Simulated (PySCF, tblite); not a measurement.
**C3H9BFN: geometry, infrared bands and NMR shifts**

What infrared bands and NMR shifts should C3H9BFN (`C=C[B@@-](C)([NH3+])F`) show?

The runs use tblite 0.8.0 and PySCF 2.14.0, with density-fitted response routines of our own; the level of theory stands in each step. All values are computed, except where a source is named. Atoms count from 0, in the outputs and in this text.

## Step 1: Starting geometry

15 atoms, charge 0, multiplicity 1; geometry from: force field or distance geometry start.

Bonds of the start (Å): C0–C1 1.35, C1–B2 1.58, B2–C3 1.61, B2–N4 1.53, B2–F5 1.44, C0–H6 1.08, C0–H7 1.08, C1–H8 1.06, C3–H9 1.12, C3–H10 1.09, C3–H11 1.12, N4–H12 1.05, N4–H13 1.05, N4–H14 1.03.

## Step 2: Geometry optimisation with GFN2-xTB

Job settings and geometry (Å):

```
{"job": {"kind": "relax", "xc": "GFN2-xTB", "basis": "xTB"}, "charge": 0, "multiplicity": 1}
C      2.230900    -0.028200    -0.070000
C      1.089200     0.067200    -0.775600
B     -0.234000     0.050600     0.086000
C     -1.212800     1.237500    -0.378300
N     -0.924100    -1.281500    -0.207700
F      0.069500     0.170500     1.488400
H      3.155100    -0.018900    -0.626700
H      2.280600    -0.094600     1.005800
H      1.044200     0.133300    -1.832400
H     -2.108600     0.811600    -0.901600
H     -0.676000     1.878900    -1.071500
H     -1.551200     1.804800     0.527200
H     -0.219900    -2.059700    -0.147900
H     -1.339600    -1.199500    -1.167600
H     -1.607600    -1.464200     0.544200
```

Launch:

```bash
$ OMP_NUM_THREADS=1 python probes_run.py task.json out
```

This one command runs all jobs of the session in turn.

**Question.** This job is followed by: GFN2-xTB harmonic vibrations, gas phase; GIAO PBE0/pcSseg-1 NMR shielding, non-relativistic, gas phase. What will the session give for the following? strongest single infrared mode (GFN2-xTB); zero-point energy (GFN2-xTB); 13C shifts against TMS (PBE0/pcSseg-1); 1H shifts against TMS (PBE0/pcSseg-1, means over atoms taken as alike); 11B shifts against BF3·OEt2 (PBE0/pcSseg-1); 15N shifts against NH3 (PBE0/pcSseg-1); 19F shifts against CFCl3 (PBE0/pcSseg-1).

**Answer**, as computed:

| quantity | value |
| --- | --- |
| strongest single infrared mode (GFN2-xTB) | 1191 cm⁻¹, 222 km/mol |
| zero-point energy (GFN2-xTB) | 76.6 kcal/mol |
| 13C shifts against TMS (PBE0/pcSseg-1) | 152.7, 130.4, 6.0 ppm |
| 1H shifts against TMS (PBE0/pcSseg-1, means over atoms taken as alike) | 6.24, 5.98, 5.82, 2.51, -0.16 ppm |
| 11B shifts against BF3·OEt2 (PBE0/pcSseg-1) | 1.7 ppm |
| 15N shifts against NH3 (PBE0/pcSseg-1) | 65.8 ppm |
| 19F shifts against CFCl3 (PBE0/pcSseg-1) | -199.7 ppm |

What this shows: Relaxing lowered the energy by 0.671 eV in 124 steps; the close pair that moved most is B2–N4, from 1.529 to 1.709 Å. All 39 modes are real, so the xTB geometry is a minimum. The strongest single mode, at 1191 cm⁻¹, moves mainly H12, H14 and H13. GFN2-xTB is a fitted tight-binding method: band positions and strengths are rough. Its intensities can rank the bands wrongly. C1 (alkene CH) lies farthest downfield among carbon, at 152.7 ppm; the olefinic region. H8 (hydrogen on an alkene CH) lies farthest downfield among hydrogen, at 6.24 ppm; attached to an sp2 carbon and in the plane of the double bond. At PBE0/pcSseg-1: Shielding is most anisotropic at C1 (span 263 ppm, paramagnetic term -228 ppm).

Wall time of the runs with 15 atoms in the input: PBE0/pcSseg-1 NMR shielding in PySCF, 29 s. They ran on one thread of Arm Neoverse N1. Each time covers all that its run computed. The hosts were shared, so the times are rough.
